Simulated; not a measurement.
**C2H7AlS2: vertical spin-state energies, by script**

Which spin state of C2H7AlS2 lies lowest at this geometry? Wanted for C2H7AlS2: vertical spin-state energies. SMILES: C[S][AlH][S]C.

Program: an electronic-structure code, driven from Python. Level of theory: B3LYP/def2-SVPD. These are calculated values, not measurements.

## Step 1: Starting point

Bond lengths: C1–S2 1.819 Å, S2–Al3 2.275 Å, Al3–S4 2.275 Å, S4–C5 1.819 Å, C1–H6 1.110 Å, C1–H7 1.109 Å, C1–H8 1.110 Å, Al3–H9 1.597 Å, C5–H10 1.110 Å, C5–H11 1.109 Å, C5–H12 1.110 Å. Angles (14 of 17 angles, heavy atoms first): C1–S2–Al3 94.8°, S2–Al3–S4 119.8°, Al3–S4–C5 94.8°, S2–C1–H6 110.2°, S2–C1–H7 109.0°, S2–C1–H8 110.2°, S2–Al3–H9 120.1°, S4–Al3–H9 120.1°, S4–C5–H10 110.2°, S4–C5–H11 109.0°, S4–C5–H12 110.2°, H6–C1–H7 108.7°, H6–C1–H8 109.9°, H7–C1–H8 108.7°.

No structure file is read: the coordinates are typed or built in the script.

## Step 2: The code

c2h7als2.py

```python
'''Vertical spin-state energies of C2H7AlS2.'''

import dft as az

GEOMETRY = '''
C    -2.72600    0.52530   -0.19180
S    -1.38450    1.10490    0.89080
Al   -0.06220   -0.71310    0.54400
S     1.41790   -0.72180   -1.18310
C     2.77360    0.02050   -0.22470
H    -2.35330    0.39880   -1.22980
H    -3.53860    1.28030   -0.19440
H    -3.13380   -0.43640    0.18390
H    -0.17260   -1.97940    1.51010
H     3.04050   -0.63310    0.63200
H     3.66150    0.12880   -0.88060
H     2.47750    1.02520    0.14340
'''

system = az.Crystal.molecule()
for line in GEOMETRY.strip().splitlines():
    symbol, *xyz = line.split()
    system = system.atom(symbol, [float(v) for v in xyz])

calculation = (
    system.calculation()
    .basis(gaussian='def2-SVPD')
    .functional('B3LYP')
)
found = {}
for unpaired in [0, 2]:
    rep = calculation.spin('collinear', total=unpaired).run(threads=1).report
    s = unpaired / 2
    found[unpaired] = rep['free_energy_ev']
    print(f'2S+1 = {unpaired + 1}: E = {found[unpaired]:.5f} eV, <S^2> = {abs(rep["mean_field"]["state"]["spin_squared"]):.3f} (pure state {s * (s + 1):.2f})')
lowest = min(found, key=found.get)
for unpaired, e in found.items():
    print(f'multiplicity {unpaired + 1}: {23.060548 * (e - found[lowest]):.1f} kcal/mol above the lowest')
```

## Step 3: The input behind the calls

The engine receives this input (first run):

```yaml
crystal:
  periodic: [false, false, false]
  atoms:
    - { symbol: C, position_ang: [-2.726, 0.5253, -0.1918] }
    - { symbol: S, position_ang: [-1.3845, 1.1049, 0.8908] }
    - { symbol: Al, position_ang: [-0.0622, -0.7131, 0.544] }
    - { symbol: S, position_ang: [1.4179, -0.7218, -1.1831] }
    - { symbol: C, position_ang: [2.7736, 0.0205, -0.2247] }
    - { symbol: H, position_ang: [-2.3533, 0.3988, -1.2298] }
    - { symbol: H, position_ang: [-3.5386, 1.2803, -0.1944] }
    - { symbol: H, position_ang: [-3.1338, -0.4364, 0.1839] }
    - { symbol: H, position_ang: [-0.1726, -1.9794, 1.5101] }
    - { symbol: H, position_ang: [3.0405, -0.6331, 0.632] }
    - { symbol: H, position_ang: [3.6615, 0.1288, -0.8806] }
    - { symbol: H, position_ang: [2.4775, 1.0252, 0.1434] }
basis:
  gaussian:
    orbitals: def2-SVPD
hamiltonian:
  xc: b3lyp
magnetization:
  spin_polarized: true
  initial_magnetization: 0.0
```

## Step 4: The run

Command:

```sh
$ python c2h7als2.py
```

Log:

```text
2S+1 = 1: E = -30448.81556 eV, <S^2> = 0.000 (pure state 0.00)
2S+1 = 3: E = -30445.60542 eV, <S^2> = 2.009 (pure state 2.00)
multiplicity 1: 0.0 kcal/mol above the lowest
multiplicity 3: 74.0 kcal/mol above the lowest
```

Run time: 88 s. Hardware: 1 thread of Arm Neoverse V1, shared host; peak memory 0.7 GiB.

## Step 5: What changed from run to run

The engine's inputs for the other runs:

Run 2, against run 1:

```diff
@@ -23 +23 @@
-  initial_magnetization: 0.0
+  initial_magnetization: 2.0
```

## Step 6: Run by run

From the records of these 2 runs:

| run | 2S+1 | energy from run 1 (eV) | <S²> | SCF cycles | CPU time (s) |
| --- | --- | --- | --- | --- | --- |
| 1 | 1 | 0.0000 | 0.00 | 15 | 26 |
| 2 | 3 | 3.2101 | 2.01 | 37 | 62 |

## Step 7: Results

| quantity | value |
| --- | --- |
| runs compared | 2 |
| lowest | run 1 (2S+1 = 1) |
| next above it by | 3.210 eV |

In order: multiplicity 1 (+0.00 eV) and multiplicity 3 (+3.21 eV), all at the one geometry. Reading the output:
- The geometry is a force-field or estimated start, not a minimum of this method, and the basis set is short of its limit. All parts are taken at fixed geometry, without zero-point energy.
- b3lyp holds the VWN-RPA fit, as in Gaussian; the form of ORCA and Turbomole is b3lyp5.
